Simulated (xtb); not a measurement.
# CH3ClFGaS (SMILES C[S][Ga]([F])[Cl]) at GFN0-xTB

What is the energy change on altering one bond length of CH3ClFGaS at GFN0-xTB? 

Program for the calculation: xtb 6.7.1.

21 further runs of the same task are left out: 21 set aside as unsound or not needed.

### Step 1. The structure to begin with

The species is CH3ClFGaS (8 atoms), meant as a singlet with charge 0. SMILES: `C[S][Ga]([F])[Cl]`. Geometry: a GFN2-xTB relaxation, a rough one for these elements and not checked as a minimum. This is one conformer, not always the lowest.

Bond lengths: C1–S2 1.836 Å, S2–Ga3 2.238 Å, Ga3–F4 1.786 Å, Ga3–Cl5 2.090 Å, C1–H6 1.087 Å, C1–H7 1.085 Å, C1–H8 1.088 Å. Angles: C1–S2–Ga3 99.1°, S2–Ga3–F4 111.7°, S2–Ga3–Cl5 131.7°, F4–Ga3–Cl5 116.6°, S2–C1–H6 109.9°, S2–C1–H7 105.7°, S2–C1–H8 110.2°, H6–C1–H7 110.2°, H6–C1–H8 110.6°, H7–C1–H8 110.1°.

### Step 2. Energy and forces at GFN0-xTB

in.coord reads:

```
$coord angs
    -0.5377400    -0.8524600     1.0222300  C
     0.5009100     0.6586400     1.1236100  S
     0.7095300     1.0905100    -1.0624700  Ga
    -0.2320400    -0.0567600    -2.0566500  F
     1.7690100     2.5694500    -2.0917400  Cl
     0.0642800    -1.6926000     0.6857200  H
    -0.8983000    -1.0287700     2.0308000  H
    -1.3756400    -0.6880100     0.3485000  H
$end
```

Run with:

```
$ xtb --gfn0 -c 0 --uhf 0 --json --grad -P 1 -- in.coord | tee out.txt
```

Standard output:

```text
* xtb version 6.7.1
[...]
[WARNING] Please study the warnings concerning your input carefully
-1- prog_main_parseArguments: The use of '--gfn0' is discouraged, please use '--gfn 0' next time
########################################################################
[...]
          :  # basis functions                  44          :
[...]
          :  # electrons                        30          :
[...]
 Zeroth order Hamiltonian       ...        0 min,  0.001 sec ( 15.631%)
[...]
         ::                     SUMMARY                     ::
         :::::::::::::::::::::::::::::::::::::::::::::::::::::
         :: total energy             -16.525487888706 Eh    ::
         :: gradient norm              0.014693148443 Eh/a0 ::
         :: HOMO-LUMO gap              4.317494369585 eV    ::
         ::.................................................::
         :: H0 energy                -16.508221875828 Eh    ::
         :: repulsion energy           0.073949300588 Eh    ::
         :: electrostat energy        -0.089009196703 Eh    ::
         :: -> Gsolv                   0.000000000000 Eh    ::
         ::    -> Gsasa                0.000000000000 Eh    ::
         ::    -> Gshift               0.000000000000 Eh    ::
         :: dispersion energy         -0.002206116763 Eh    ::
         :: short-range corr.         -0.000000000000 Eh    ::
         :: add. restraining           0.000000000000 Eh    ::
         :: total charge               0.000000000000 e     ::
         :::::::::::::::::::::::::::::::::::::::::::::::::::::
[...]
        15        2.0000           -0.4106942             -11.1756 (HOMO)
        16                         -0.2520292              -6.8581 (LUMO)
[...]
     #   Z          covCN         q      C6AA      α(0)
     1   6          3.746    -0.392    32.516     8.231
     2  16          1.830    -0.093   142.346    20.116
     3  31          2.350     0.650   236.458    33.674
     4   9          0.691    -0.271    12.059     4.002
     5  17          0.793    -0.309   106.869    15.802
     6   1          0.925     0.136     1.493     1.911
     7   1          0.925     0.143     1.438     1.875
     8   1          0.925     0.137     1.481     1.903
[...]
     #   Z sym  total        # sym  WBO       # sym  WBO       # sym  WBO
 ---------------------------------------------------------------------------
     1   6      3.965 --     2      0.985     6      0.980     7      0.978
                             8      0.975
     2  16      1.840 --     1      0.985     3      0.772
     3  31      2.394 --     5      0.861     2      0.772     4      0.693
     4   9      0.733 --     3      0.693
     5  17      0.927 --     3      0.861
     6   1      0.988 --     1      0.980
     7   1      0.989 --     1      0.978
     8   1      0.987 --     1      0.975
 ---------------------------------------------------------------------------
[...]
          | TOTAL ENERGY              -16.525487888706 Eh   |
          | GRADIENT NORM               0.014693148443 Eh/α |
          | HOMO-LUMO GAP               4.317494369585 eV   |
           -------------------------------------------------
[...]
```

Standard error:

```text
normal termination of xtb
```

It took 0.03 s on 1 thread of Arm Neoverse N1, shared host.

### Step 3. The distorted shape

.CHRG reads:

```
0
```

.UHF reads:

```
0
```

coord reads:

```
$coord
     -1.186814146679     -1.372791543234      2.027112993338  c
      0.775949892663      1.482773603688      2.218693427853  s
      1.170184556783      2.298889625130     -1.912399058669  ga
     -0.609124870381      0.130863534130     -3.791126977249  f
      3.172311591301      5.093681179884     -3.857437466963  cl
      0.121471595291     -3.198550438542      1.295822998178  h
     -1.868173798174     -1.705969156267      3.933034070852  h
     -2.770215666503     -1.062026082040      0.753947811394  h
$end
```

Run with:

```
$ xtb coord --json --gfn 0 --grad > coord.out 2> xtb.err
```

Standard output (excerpt; [...] marks lines left out):

```text
* xtb version 6.7.1
[...]
          :  # basis functions                  44          :
[...]
          :  # electrons                        30          :
[...]
 Zeroth order Hamiltonian       ...        0 min,  0.001 sec ( 14.743%)
[...]
         ::                     SUMMARY                     ::
         :::::::::::::::::::::::::::::::::::::::::::::::::::::
         :: total energy             -16.514109186215 Eh    ::
         :: gradient norm              0.084890942240 Eh/a0 ::
         :: HOMO-LUMO gap              4.317051457426 eV    ::
         ::.................................................::
         :: H0 energy                -16.483195224626 Eh    ::
         :: repulsion energy           0.059915038420 Eh    ::
         :: electrostat energy        -0.088619175932 Eh    ::
         :: -> Gsolv                   0.000000000000 Eh    ::
         ::    -> Gsasa                0.000000000000 Eh    ::
         ::    -> Gshift               0.000000000000 Eh    ::
         :: dispersion energy         -0.002209824077 Eh    ::
         :: short-range corr.         -0.000000000000 Eh    ::
         :: add. restraining           0.000000000000 Eh    ::
         :: total charge              -0.000000000000 e     ::
         :::::::::::::::::::::::::::::::::::::::::::::::::::::
[...]
        15        2.0000           -0.4107964             -11.1783 (HOMO)
        16                         -0.2521476              -6.8613 (LUMO)
[...]
     #   Z sym  total        # sym  WBO       # sym  WBO       # sym  WBO
 ---------------------------------------------------------------------------
     1   6      3.967 --     2      0.990     7      0.982     8      0.979
                             6      0.964
     2  16      1.846 --     1      0.990     3      0.767
     3  31      2.396 --     5      0.861     2      0.767     4      0.693
     4   9      0.733 --     3      0.693
     5  17      0.927 --     3      0.861
     6   1      0.979 --     1      0.964
     7   1      0.992 --     1      0.982
     8   1      0.989 --     1      0.979
 ---------------------------------------------------------------------------
[...]
          | TOTAL ENERGY              -16.514109186215 Eh   |
          | GRADIENT NORM               0.084890942240 Eh/α |
          | HOMO-LUMO GAP               4.317051457426 eV   |
           -------------------------------------------------
[...]
```

Standard error:

```text
normal termination of xtb
```

Wall time 0.032 s (1 thread of Arm Neoverse N1, shared host).

### Step 4. Summary of results

At GFN0-xTB:

| quantity | value |
| --- | --- |
| first shape: total energy | -16.52549 Eh |
| first shape: dipole moment | 0.41 D |
| first shape: HOMO energy | -11.18 eV |
| first shape: LUMO energy | -6.86 eV |
| first shape: HOMO–LUMO gap | 4.32 eV |
| first shape: dispersion energy | -5.79 kJ/mol |
| first shape: largest force on an atom | 0.556 eV/Å |
| first shape: mean polarisability (D4 model) | 87.5 bohr³ |
| distorted shape: total energy | -16.51411 Eh |
| distorted shape: dipole moment | 0.51 D |
| distorted shape: HOMO energy | -11.18 eV |
| distorted shape: LUMO energy | -6.86 eV |
| distorted shape: HOMO–LUMO gap | 4.32 eV |
| distorted shape: dispersion energy | -5.80 kJ/mol |
| distorted shape: largest force on an atom | 3.267 eV/Å |
| distorted shape: mean polarisability (D4 model) | 87.6 bohr³ |
| energy change with the C1–H6 bond stretched from 1.087 to 1.250 Å | 0.310 eV |

What this shows: With the C1–H6 bond stretched from 1.087 to 1.250 Å the energy rises by 0.31 eV (7.1 kcal/mol). The first shape isn't relaxed at this level, so the change isn't measured from a minimum. The largest force (first shape) is 0.56 eV/Å: the shape isn't a stationary point for this species at this level.
